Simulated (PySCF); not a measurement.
# ClCs (CsCl): the cost of one run

Computed with PySCF 2.14.0 and routines of our own; the level stands in each step. Atoms count from 0.

## Step 1: The system as given

2 atoms, charge 0, multiplicity 1; geometry from: GFN2-xTB.

## Step 2: Relaxing the molecule at PBE0-D3(BJ)/def2-SVP

Job settings and geometry (Å):

```
{"job": {"xc": "PBE0", "basis": "def2-SVP", "d3": "d3bj", "grid": 1, "maxiter": 30, "shake": 0.01, "kind": "geom"}, "charge": 0, "multiplicity": 1}
Cl     1.464110    -0.028210     0.001050
Cs    -1.446620    -0.000600    -0.013180
```

Started as:

```sh
$ OMP_NUM_THREADS=1 python heavy_run.py task.json out
```

This one command runs all jobs of the session in turn.

**Question.** How long does this first job take on 1 thread of Arm Neoverse N1, shared host, and how much memory does it need?

About 4.8 s, with a peak of 0.25 GiB.
